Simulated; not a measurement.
# ReRu: structure types compared

Aim: relax 2 candidate structures of ReRu by the same steps and rank them by energy.

Program: an electronic-structure code. Level of theory: DFT PBE, scalar-relativistic, plane waves, PAW. These are calculated values, not measurements.

**1. The structure to begin with**

The structure is trigonal, space group R-3m (No. 166). The conventional cell has a = 2.679 Å, b = 2.679 Å, c = 12.797 Å, α = 90.00°, β = 90.00°, γ = 120.00°. Re (site symmetry -3m) has 6 Ru at 2.63 Å and 6 Re at 2.68 Å as nearest neighbours. Ru (site symmetry -3m) is surrounded by 6 Re at 2.63 Å and 6 Ru at 2.68 Å.

Structure file:

```cif
data_structure
_symmetry_space_group_name_H-M 'R-3m:H'
_symmetry_Int_Tables_number 166
_cell_length_a 2.6785
_cell_length_b 2.6785
_cell_length_c 12.7973
_cell_angle_alpha 90.000
_cell_angle_beta 90.000
_cell_angle_gamma 120.000
_cell_volume 79.51
loop_
_atom_site_label
_atom_site_type_symbol
_atom_site_symmetry_multiplicity
_atom_site_Wyckoff_symbol
_atom_site_fract_x
_atom_site_fract_y
_atom_site_fract_z
_atom_site_occupancy
Re1 Re 3 a 0.00000 0.00000 0.00000 1
Ru1 Ru 3 b 0.66667 0.33333 0.83333 1
```

This is candidate A: CuPt (L1_1) type (R-3m, No. 166).

**2. A first look at the start (candidate A)**

The input, input.yaml:

```yaml
crystal:
  lattice:
    - [1.3392546349, 0.773219024, 4.2657740222]
    - [-1.3392546349, 0.773219024, 4.2657740222]
    - [0.0, -1.5464380479, 4.2657740222]
  atoms:
    - { symbol: Re, position: [0.0, 0.0, 0.0] }
    - { symbol: Ru, position: [0.5, 0.5, 0.5] }
basis:
  ecutwfc: 420
kpoints:
  mp_grid: { grid: [6, 6, 6] }
hamiltonian:
  xc: pbe
scf:
  occupations: { method: gaussian, width: 0.1 }
  lower_state_search: "off"
output:
  forces: true
  stress: true
  eigenvalues: true
```

Started as:

```sh
dft run input.yaml --threads 1 --pin off --max-ram 2560MiB --backend cpu --events-out ev --progress --plain --runs-dir out
```

What it wrote (excerpt; [...] marks lines left out):

```text
Warning: RAYON_NUM_THREADS=1 ignored (pool sized by the plan → 1); use --threads N
[...]
Pseudopotentials: kind: paw
Pseudopotential: Re, paw, valence charge 15, recommended cutoff 420 eV (normal), Re.paw
Pseudopotential: Ru, paw, valence charge 16, recommended cutoff 420 eV (normal), Ru.paw
Functional definition: PBE
[...]
Crystal: 2 atoms, lattice volume = 26.504 Å³
Basis set: ecut = 420 eV, 525 PW (Γ), FFT grids on a1−a3, a2−a3, a3, exchange–correlation on 36×36×64 points (8 copies of the dense FFT grid, shifted against one another)
Bands: 20, of which v1, the nominal top of the filled ones, is band 16 counted from 1 (15 counted from 0)
Symmetry: 12 space group operations
[...]
SCF converged after 6 iterations
Free energy (F): -16746.397380 eV
[...]
E sigma→0 (E₀):  -16746.391098 eV
Entropy (-TS):   -0.012564 eV (-6.282 meV/atom)
Fermi energy:    25.754611 eV
[...]
--- Forces (eV/Å), atoms counted from 1 ---
  atom   1  Re     0.00000000    -0.00000000    -0.00000000
  atom   2  Ru     0.00000000    -0.00000000     0.00000000
[...]
--- Stress (GPa, compression-positive) ---
       29.441216       0.000000       0.000000
        0.000000      29.441216       0.000000
        0.000000       0.000000      46.629009
  P = ⅓ Tr σ = 35.1705 GPa (351.705 kbar)
--- Band table (eV; the first three rows and the last of 32) ---
  k-point 0: bands = ["-54.2523", "-47.2129", "-17.6320", "-16.8056", "-16.8056", "-15.8808", "-15.5355", "-15.5355", "16.1311", "18.9750", "22.8433", "22.8433", "23.1955", "23.1955", "23.5598", "26.3225", "26.3225", "26.7876", "29.1972", "29.1972"]
[...]
```

Run time: 0.95 s. Hardware: 1 thread of Arm Neoverse V2, shared host; peak memory 0.28 GiB.

From the probe: pressure 35.2 GPa, largest force 0.00 eV/Å, gap on this mesh none (metal). Stress or forces are large, so a loose relaxation on a coarse mesh comes first.

**3. Rough relaxation on the coarse mesh (candidate A)**

input.yaml: that of step 2 with these lines changed.

```diff
@@ -21 +21,6 @@
   eigenvalues: true
+relax:
+  adjacent_minimum: "off"
+  f_tol: 0.04
+  max_steps: 70
+  cell: { stress_tol: 0.4 }
```

Started as:

```sh
dft run input.yaml --threads 1 --pin off --max-ram 2560MiB --backend cpu --events-out ev --progress --plain --runs-dir out
```

What it wrote:

```text
Warning: RAYON_NUM_THREADS=1 ignored (pool sized by the plan → 1); use --threads N
basis.fft_grid_basis auto: the FFT boxes are laid along the combinations [[1, 0, -1], [0, 1, -1], [0, 0, 1]] of the cell's own vectors, 2.679, 2.679 and 4.537 Å long. The dense box has 18×18×32 points. Along the cell's own vectors, as sized, it would have 32×32×32, 3.16 times as many. Of the 12 symmetry operations that the crystal satisfies within crystal.symmetry.tolerance (time reversal apart; of a slab, those that keep its plane) the dense box along the cell's own vectors carries 12, and the one as laid loses 8 of those. basis.fft_grid_basis: typed keeps the cell's own vectors: state it where this run's energies or levels are differenced outside the engine with another run's, or held beside a run that keeps those vectors.
Engine: dft, aarch64-unknown-linux-gnu
Pseudopotentials: kind: paw
Pseudopotential: Re, paw, valence charge 15, recommended cutoff 420 eV (normal), Re.paw
Pseudopotential: Ru, paw, valence charge 16, recommended cutoff 420 eV (normal), Ru.paw
Functional definition: PBE
  parameter kappa = 0.804
  parameter beta = 0.06672455060314922
  exchange = pbe_x(kappa = kappa, mu = beta*pi^2/3)
  correlation = pbe_c(beta = beta)
Crystal: 2 atoms, lattice volume = 26.504 Å³
Basis set: ecut = 420 eV, 525 PW (Γ), FFT grids on a1−a3, a2−a3, a3, exchange–correlation on 36×36×64 points (8 copies of the dense FFT grid, shifted against one another)
Bands: 20, of which v1, the nominal top of the filled ones, is band 16 counted from 1 (15 counted from 0)
Symmetry: 12 space group operations
Space group: R-3m (ITA 166), of the structure as read, at distance tolerance 3.0e-5 Å
k-points: 32 of 216
Non-local potential: Re, projectors of the file, l = 0: 3, l = 1: 2, l = 2: 2, l = 3: 1
Non-local potential: Ru, projectors of the file, l = 0: 3, l = 1: 2, l = 2: 2, l = 3: 1
PAW form: soft (Blöchl's): semilocal exchange-correlation on the pseudo side does not see the compensation charge
PAW one-centre angular grid: Re, 590 points (default); XC on 64 Gauss nodes
PAW one-centre angular grid: Ru, 590 points (default); XC on 64 Gauss nodes
Initial density: superposition of atomic densities (neutral atoms: chi_scale 0, normalization atom), corrected by the library's trained network
Initial wavefunctions: pseudopotential atomic-orbital guess
Functional: x = pbe(κ = 0.804, μ = 0.2195149727645171), c = pbe(β = 0.06672455060314922)
SCF iter   1: F=—  HF=-16746.400235 eV  |F-HF|=—  |Δ(HF+E_count)|=         —  Δρ=1.26e-2  dr2=1.70e-2  ethr=1.77e-3  ⟨swp⟩=5.0  Hψ=2775  notcnv=0
preconditioner: auto → none  [metal: Δε(μ)=0.107 eV  Ē_g=6.924 eV  σ=0.100 eV  W_gap=0.47  n_scr=8 (ndim 8)  ℏωp=27.9 eV  f_vac=0.000  D(μ)=2.46/eV (n_scr^D=28)  sad-step TF]
SCF iter   2: F=—  HF=-16746.398538 eV  |F-HF|=—  |Δ(HF+E_count)|=   1.70e-3  Δρ=6.90e-3  dr2=8.99e-3  ethr=5.48e-5  ⟨swp⟩=1.8  Hψ=923  notcnv=0
SCF iter   3: F=—  HF=-16746.397386 eV  |F-HF|=—  |Δ(HF+E_count)|=   1.15e-3  Δρ=5.64e-4  dr2=7.62e-5  ethr=2.90e-5  ⟨swp⟩=1.0  Hψ=632  notcnv=0
SCF iter   4: F=—  HF=-16746.397381 eV  |F-HF|=—  |Δ(HF+E_count)|=   5.75e-6  Δρ=8.01e-5  dr2=2.79e-6  ethr=2.46e-7  ⟨swp⟩=2.2  Hψ=933  notcnv=0
iter 5 did not close the SCF: its close was put off for the readings that it lacked (scf_convergence_deferred on its scf_iter line)
SCF iter   5: F=-16746.397380 eV  HF=-16746.397380 eV  |F-HF|=4.16e-8  |Δ(HF+E_count)|=   1.79e-7  Δρ=1.75e-5  dr2=5.99e-8  ethr=9.00e-9  ⟨swp⟩=2.2  Hψ=962  notcnv=0
SCF iter   6: F=-16746.397380 eV  HF=-16746.397380 eV  |F-HF|=1.09e-11  |Δ(HF+E_count)|=   1.43e-8  Δρ=4.92e-6  dr2=1.93e-9  ethr=1.93e-10  ⟨swp⟩=3.5  Hψ=2474  notcnv=0
SCF 1 converged in 6 iterations: F = -16746.397380 eV  dr2 = 1.93e-9
relax step   1: F+E_penalty+E_count = -16746.39738045 eV  Δ(F+E_penalty+E_count) = +0.000e0 eV  max|allowed force component| = 8.406e-30 eV/Å  Δτ_max = 0.0000 Å  P = +35.170 GPa  Ω = 26.504 Å³  (6 SCF iters, dr2 threshold 1.00e-7 eV, accepted)
Crystal: 2 atoms, lattice volume = 29.434 Å³
Basis set: ecut = 420 eV, 555 PW (Γ), FFT grids on a1−a3, a2−a3, a3, exchange–correlation on 36×36×64 points (8 copies of the dense FFT grid, shifted against one another)
Initial density: handed on by an earlier stage of this run
Initial wavefunctions: those handed on with the density
iter 1 solved again at ethr=3.05e-3 eV; its pass at ethr=3.10e-3 eV (dr2=9.47e-1 eV) is discarded
SCF iter   1: F=—  HF=-16746.717089 eV  |F-HF|=—  |Δ(HF+E_count)|=         —  Δρ=3.39e-2  dr2=9.48e-1  ethr=3.05e-3  ⟨swp⟩=1.0  Hψ=3394  notcnv=0
preconditioner: auto → none  [metal: Δε(μ)=0.021 eV  Ē_g=6.078 eV  σ=0.100 eV  W_gap=0.12  n_scr=8 (ndim 8)  ℏωp=26.5 eV  f_vac=0.000  D(μ)=2.83/eV (n_scr^D=28)]
SCF iter   2: F=—  HF=-16746.661246 eV  |F-HF|=—  |Δ(HF+E_count)|=   5.58e-2  Δρ=1.50e-2  dr2=1.89e-1  ethr=3.05e-3  ⟨swp⟩=1.0  Hψ=640  notcnv=0
SCF iter   3: F=—  HF=-16746.646380 eV  |F-HF|=—  |Δ(HF+E_count)|=   1.49e-2  Δρ=3.20e-3  dr2=4.82e-3  ethr=6.08e-4  ⟨swp⟩=1.2  Hψ=687  notcnv=0
SCF iter   4: F=—  HF=-16746.645906 eV  |F-HF|=—  |Δ(HF+E_count)|=   4.74e-4  Δρ=7.37e-4  dr2=1.54e-4  ethr=1.55e-5  ⟨swp⟩=1.2  Hψ=713  notcnv=0
SCF iter   5: F=—  HF=-16746.645916 eV  |F-HF|=—  |Δ(HF+E_count)|=   1.01e-5  Δρ=2.24e-4  dr2=1.32e-5  ethr=4.97e-7  ⟨swp⟩=2.1  Hψ=1052  notcnv=0
SCF iter   6: F=—  HF=-16746.645911 eV  |F-HF|=—  |Δ(HF+E_count)|=   4.37e-6  Δρ=6.64e-5  dr2=1.66e-6  ethr=4.27e-8  ⟨swp⟩=2.3  Hψ=965  notcnv=0
SCF iter   7: F=-16746.645911 eV  HF=-16746.645911 eV  |F-HF|=1.04e-8  |Δ(HF+E_count)|=   2.06e-7  Δρ=6.70e-6  dr2=1.37e-8  ethr=6.45e-10  ⟨swp⟩=3.1  Hψ=2458  notcnv=0
SCF 2 converged in 7 iterations: F = -16746.645911 eV  dr2 = 1.37e-8
relax step   2: F+E_penalty+E_count = -16746.64591112 eV  Δ(F+E_penalty+E_count) = -2.485e-1 eV  max|allowed force component| = 8.546e-30 eV/Å  Δτ_max = 0.0000 Å  P = -6.439 GPa  Ω = 29.434 Å³  energy of the carried Pulay correction = -2.534e-3 eV  (7 SCF iters, dr2 threshold 2.00e-7 eV, accepted)
Crystal: 2 atoms, lattice volume = 28.933 Å³
iter 1 solved again at ethr=6.14e-5 eV; its pass at ethr=3.10e-3 eV (dr2=1.90e-2 eV) is discarded
SCF iter   1: F=—  HF=-16746.663033 eV  |F-HF|=—  |Δ(HF+E_count)|=         —  Δρ=4.80e-3  dr2=1.85e-2  ethr=6.14e-5  ⟨swp⟩=2.0  Hψ=3221  notcnv=0
preconditioner: auto → none  [metal: Δε(μ)=0.036 eV  Ē_g=6.179 eV  σ=0.100 eV  W_gap=0.20  n_scr=8 (ndim 8)  ℏωp=26.7 eV  f_vac=0.000  D(μ)=2.14/eV (n_scr^D=28)]
SCF iter   2: F=—  HF=-16746.661741 eV  |F-HF|=—  |Δ(HF+E_count)|=   1.29e-3  Δρ=1.94e-3  dr2=3.09e-3  ethr=5.97e-5  ⟨swp⟩=1.0  Hψ=640  notcnv=0
SCF iter   3: F=—  HF=-16746.661490 eV  |F-HF|=—  |Δ(HF+E_count)|=   2.51e-4  Δρ=3.24e-4  dr2=4.73e-5  ethr=9.96e-6  ⟨swp⟩=1.0  Hψ=640  notcnv=0
SCF iter   4: F=—  HF=-16746.661499 eV  |F-HF|=—  |Δ(HF+E_count)|=   9.14e-6  Δρ=7.00e-5  dr2=5.74e-7  ethr=1.53e-7  ⟨swp⟩=2.3  Hψ=795  notcnv=0
iter 5 did not close the SCF: its close was put off for the readings that it lacked (scf_convergence_deferred on its scf_iter line)
SCF iter   5: F=-16746.661499 eV  HF=-16746.661499 eV  |F-HF|=9.46e-11  |Δ(HF+E_count)|=   1.35e-8  Δρ=1.69e-5  dr2=3.02e-8  ethr=1.85e-9  ⟨swp⟩=2.0  Hψ=1113  notcnv=0
SCF iter   6: F=-16746.661499 eV  HF=-16746.661499 eV  |F-HF|=3.17e-10  |Δ(HF+E_count)|=   9.24e-9  Δρ=2.72e-6  dr2=5.96e-10  ethr=9.75e-11  ⟨swp⟩=1.8  Hψ=1967  notcnv=0
SCF 3 converged in 6 iterations: F = -16746.661499 eV  dr2 = 5.96e-10
relax step   3: F+E_penalty+E_count = -16746.66149946 eV  Δ(F+E_penalty+E_count) = -1.559e-2 eV  max|allowed force component| = 7.783e-29 eV/Å  Δτ_max = 0.0000 Å  P = -0.932 GPa  Ω = 28.933 Å³  energy of the carried Pulay correction = -2.119e-3 eV  (6 SCF iters, dr2 threshold 2.00e-7 eV, accepted)
Crystal: 2 atoms, lattice volume = 28.847 Å³
iter 1 solved again at ethr=1.82e-6 eV; its pass at ethr=3.10e-3 eV (dr2=5.65e-4 eV) is discarded
SCF iter   1: F=—  HF=-16746.661978 eV  |F-HF|=—  |Δ(HF+E_count)|=         —  Δρ=8.45e-4  dr2=5.69e-4  ethr=1.82e-6  ⟨swp⟩=2.0  Hψ=3182  notcnv=0
preconditioner: auto → none  [metal: Δε(μ)=0.020 eV  Ē_g=6.200 eV  σ=0.100 eV  W_gap=0.11  n_scr=8 (ndim 8)  ℏωp=26.8 eV  f_vac=0.000  D(μ)=2.07/eV (n_scr^D=28)]
SCF iter   2: F=—  HF=-16746.661938 eV  |F-HF|=—  |Δ(HF+E_count)|=   4.06e-5  Δρ=3.35e-4  dr2=8.89e-5  ethr=1.82e-6  ⟨swp⟩=1.0  Hψ=640  notcnv=0
SCF iter   3: F=—  HF=-16746.661951 eV  |F-HF|=—  |Δ(HF+E_count)|=   1.27e-5  Δρ=7.74e-5  dr2=2.99e-6  ethr=2.87e-7  ⟨swp⟩=1.0  Hψ=640  notcnv=0
iter 4 did not close the SCF: its close was put off for the readings that it lacked (scf_convergence_deferred on its scf_iter line)
SCF iter   4: F=-16746.661950 eV  HF=-16746.661950 eV  |F-HF|=3.07e-8  |Δ(HF+E_count)|=   3.38e-7  Δρ=1.71e-5  dr2=5.37e-8  ethr=9.63e-9  ⟨swp⟩=2.4  Hψ=992  notcnv=0
iter 5 did not close the SCF: its close was put off for the readings that it lacked (scf_convergence_deferred on its scf_iter line)
SCF iter   5: F=-16746.661950 eV  HF=-16746.661950 eV  |F-HF|=7.39e-10  |Δ(HF+E_count)|=   1.09e-8  Δρ=4.71e-6  dr2=1.49e-9  ethr=1.73e-10  ⟨swp⟩=2.2  Hψ=1094  notcnv=0
SCF iter   6: F=-16746.661950 eV  HF=-16746.661950 eV  |F-HF|=3.27e-11  |Δ(HF+E_count)|=  9.68e-10  Δρ=6.87e-7  dr2=7.20e-11  ethr=4.80e-12  ⟨swp⟩=1.7  Hψ=1682  notcnv=0
SCF 4 converged in 6 iterations: F = -16746.661950 eV  dr2 = 7.20e-11
relax step   4: F+E_penalty+E_count = -16746.66195017 eV  Δ(F+E_penalty+E_count) = -4.507e-4 eV  max|allowed force component| = 6.732e-29 eV/Å  Δτ_max = 0.0000 Å  P = +0.073 GPa  Ω = 28.847 Å³  energy of the carried Pulay correction = -2.047e-3 eV  (6 SCF iters, dr2 threshold 2.00e-7 eV, accepted)
Basis set: ecut = 420 eV, 555 PW (Γ), FFT grids on a1−a3, a2−a3, a3, exchange–correlation on 40×40×64 points (8 copies of the dense FFT grid, shifted against one another)
Initial wavefunctions: pseudopotential atomic-orbital guess (no wavefunctions were taken with the density)
iter 1 solved again at ethr=3.25e-8 eV; its pass at ethr=3.10e-3 eV (dr2=1.01e-5 eV) is discarded
SCF iter   1: F=—  HF=-16746.663911 eV  |F-HF|=—  |Δ(HF+E_count)|=         —  Δρ=3.68e-4  dr2=3.18e-6  ethr=3.25e-8  ⟨swp⟩=3.0  Hψ=4495  notcnv=0
preconditioner: auto → none  [metal: Δε(μ)=0.025 eV  Ē_g=6.200 eV  σ=0.100 eV  W_gap=0.14  n_scr=8 (ndim 8)  ℏωp=26.8 eV  f_vac=0.000  D(μ)=2.06/eV (n_scr^D=28)]
SCF iter   2: F=—  HF=-16746.663952 eV  |F-HF|=—  |Δ(HF+E_count)|=   4.16e-5  Δρ=1.79e-4  dr2=6.67e-7  ethr=1.03e-8  ⟨swp⟩=2.0  Hψ=672  notcnv=0
SCF iter   3: F=—  HF=-16746.663959 eV  |F-HF|=—  |Δ(HF+E_count)|=   7.05e-6  Δρ=1.30e-5  dr2=1.14e-8  ethr=2.15e-9  ⟨swp⟩=2.5  Hψ=1065  notcnv=0
SCF iter   4: F=—  HF=-16746.663959 eV  |F-HF|=—  |Δ(HF+E_count)|=   3.28e-8  Δρ=3.73e-6  dr2=2.13e-9  ethr=3.66e-11  ⟨swp⟩=2.0  Hψ=1063  notcnv=0
iter 5 did not close the SCF: its close was put off for the readings that it lacked (scf_convergence_deferred on its scf_iter line)
SCF iter   5: F=-16746.663959 eV  HF=-16746.663959 eV  |F-HF|=7.28e-11  |Δ(HF+E_count)|=   1.08e-9  Δρ=8.71e-7  dr2=6.14e-11  ethr=6.87e-12  ⟨swp⟩=2.2  Hψ=1035  notcnv=0
SCF iter   6: F=-16746.663959 eV  HF=-16746.663959 eV  |F-HF|=7.28e-12  |Δ(HF+E_count)|=  8.73e-11  Δρ=1.51e-7  dr2=3.01e-12  ethr=1.00e-12  ⟨swp⟩=2.7  Hψ=1929  notcnv=0
SCF 5 converged in 6 iterations: F = -16746.663959 eV  dr2 = 3.01e-12
relax step   5: F+E_penalty+E_count = -16746.66395944 eV  Δ(F+E_penalty+E_count) = -2.009e-3 eV  max|allowed force component| = 6.732e-29 eV/Å  Δτ_max = 0.0000 Å  P = +0.081 GPa  Ω = 28.847 Å³  stress off target by 1.26e-1 GPa  SCF on the basis re-selected at this cell (its energy is not comparable with the rows above)  (6 SCF iters)
basis re-selected at this cell: Δ(F+E_penalty+E_count) = -2.009e-3 eV, ΔP = +0.008 GPa vs the last step (what re-selecting the basis moved, of the pressure what is left beyond the Pulay correction that the steps carried, after the strain that the cell walked since its last selection, with what the two solves' SCF thresholds leave and, on support functions, any second-order correction that the steps lacked; it is no measure of the basis error at this ecutwfc). The dense FFT grid was sized anew with the basis: this SCF ran on 20×20×32 points, the steps before it on 18×18×32, so part of this shift can come from that change (see relax.cell in the input reference). This SCF's stress stands 1.26e-1 GPa from its target on what of the cell is left free (relax.cell.stress_tol is 4.00e-1 GPa) and its largest allowed force component is 6.73e-29 eV/Å (relax.f_tol is 4.00e-2 eV/Å): within both
SCF converged after 6 iterations
Free energy (F): -16746.663959 eV
Harris-Foulkes:  -16746.663959 eV  (|F-HF|=7.28e-12)
Internal energy: -16746.653683 eV  (E = F + TS)
E sigma→0 (E₀):  -16746.658821 eV
Entropy (-TS):   -0.010276 eV (-5.138 meV/atom)
Fermi energy:    23.302611 eV
--- Per-component energies (eV) ---
  E_band       = -139.649899
  E_kinetic    = 1053.708386
  E_local      = -2066.087349  (includes V_loc(G=0)·N_el)
  E_nonlocal   = 391.306408
  E_hartree    = 694.587512
  E_xc         = -594.206826
  E_vxc        = -542.880610  (∫ρ·V_xc dr)
  E_paw        = -12119.531520  (= ΣΔE_a)
  E_vpaw       = -364.871477  (= ΣTr[D̂ρ^β])
  E_aug_tail   = -0.000253  (compensation charges beyond the density's cutoff)
  E_ewald      = -4106.430040
  E_smearing   = -0.010276  (= −TS)
  E_closure    = 0.000000  (closes the sum)
  Σ components = -16746.663959   (vs F -16746.663959, Δ=0.00e0)
--- Forces (eV/Å), atoms counted from 1 ---
  atom   1  Re    -0.00000000    -0.00000000     0.00000000
  atom   2  Ru     0.00000000     0.00000000     0.00000000
  max |Σ_I F_I| component: 1.35e-28 eV/Å
--- Stress (GPa, compression-positive) ---
        0.058439       0.000000      -0.000000
        0.000000       0.058439       0.000000
       -0.000000       0.000000       0.125672
  P = ⅓ Tr σ = 0.0809 GPa (0.809 kbar)
--- Band table (eV; the first three rows and the last of 32) ---
  k-point 0: bands = ["-56.7868", "-49.5627", "-19.7797", "-19.2033", "-19.2033", "-18.4900", "-18.1190", "-18.1190", "14.1884", "17.1454", "20.8212", "20.8212", "21.0221", "21.2147", "21.2147", "23.7399", "23.7399", "23.8273", "26.2341", "26.2341"]
  k-point 1: bands = ["-56.7652", "-49.5389", "-19.6997", "-19.3776", "-19.2437", "-18.5151", "-18.3810", "-18.1809", "15.2937", "18.0309", "20.0727", "20.4041", "21.4847", "21.4959", "21.8034", "21.9325", "23.0994", "24.0861", "25.7366", "28.7748"]
  k-point 2: bands = ["-56.7217", "-49.4911", "-19.7177", "-19.5222", "-19.3236", "-18.8824", "-18.5816", "-18.3028", "17.3722", "18.5014", "19.4548", "19.6031", "20.9137", "21.2504", "22.2310", "23.2468", "24.3513", "24.8359", "25.9406", "30.3704"]
  k-point 31: bands = ["-56.7865", "-49.5638", "-19.5220", "-19.1993", "-19.1993", "-18.7751", "-18.1241", "-18.1241", "15.5760", "17.3087", "20.3841", "20.6932", "21.1728", "21.1728", "21.9163", "21.9163", "23.2201", "23.2201", "24.9203", "24.9203"]
--- Relaxed structure (4 steps of the walk, 4 accepted, 1 SCFs on fresh bases) ---
  F+E_penalty+E_count = -16746.66395944 eV   max|allowed force component| = 6.732e-29 eV/Å   (the final SCF, on the basis selected at the relaxed cell)
  cell:  # Å, volume = 28.8474 Å³
    - [1.3635642537249062, 0.787254188962925, 4.4788260401084745]
    - [-1.3635642537249062, 0.787254188962925, 4.4788260401084745]
    - [-9.000609756296487e-34, -1.5745083778733524, 4.478826040117703]
  atoms:
    - { symbol: Re, position: [4.078627585388381e-35, 7.074588134087688e-35, 9.727932570218387e-35] }
    - { symbol: Ru, position: [0.5, 0.5, 0.5] }
```

Wall time 5.2 s (1 thread of Arm Neoverse V2, shared host); peak memory 0.3 GiB.

The steps of the relaxation:

```
step  E - E(step 1) (eV/cell)  largest force component (eV/Å)  pressure (GPa)  volume (Å³)
   1                   0.0000                          0.0000           35.17        26.50
   2                  -0.2485                          0.0000           -6.44        29.43
   3                  -0.2641                          0.0000           -0.93        28.93
   4                  -0.2646                          0.0000            0.07        28.85
   5                  -0.2666                          0.0000            0.08        28.85
```

Step 1 is the start. Step 5 repeats the geometry before it on a plane-wave basis chosen anew for that cell, so its energy need not be comparable with the rows above.

Lengths and angles in the start's conventional setting:

|  | before | after | change |
| --- | --- | --- | --- |
| a (Å) | 2.679 | 2.727 | +1.8 % |
| b (Å) | 2.679 | 2.727 | +1.8 % |
| c (Å) | 12.797 | 13.436 | +5.0 % |
| volume (Å³/atom) | 13.25 | 14.42 | +8.8 % |
| shortest distance (Å) | 2.635 | 2.727 | +3.5 % |
| space group (0.01 Å) | R-3m | R-3m | same |

The run keeps the 12 symmetry operations of the start, so it could not have lowered the symmetry.

[end of part 1 of 3]
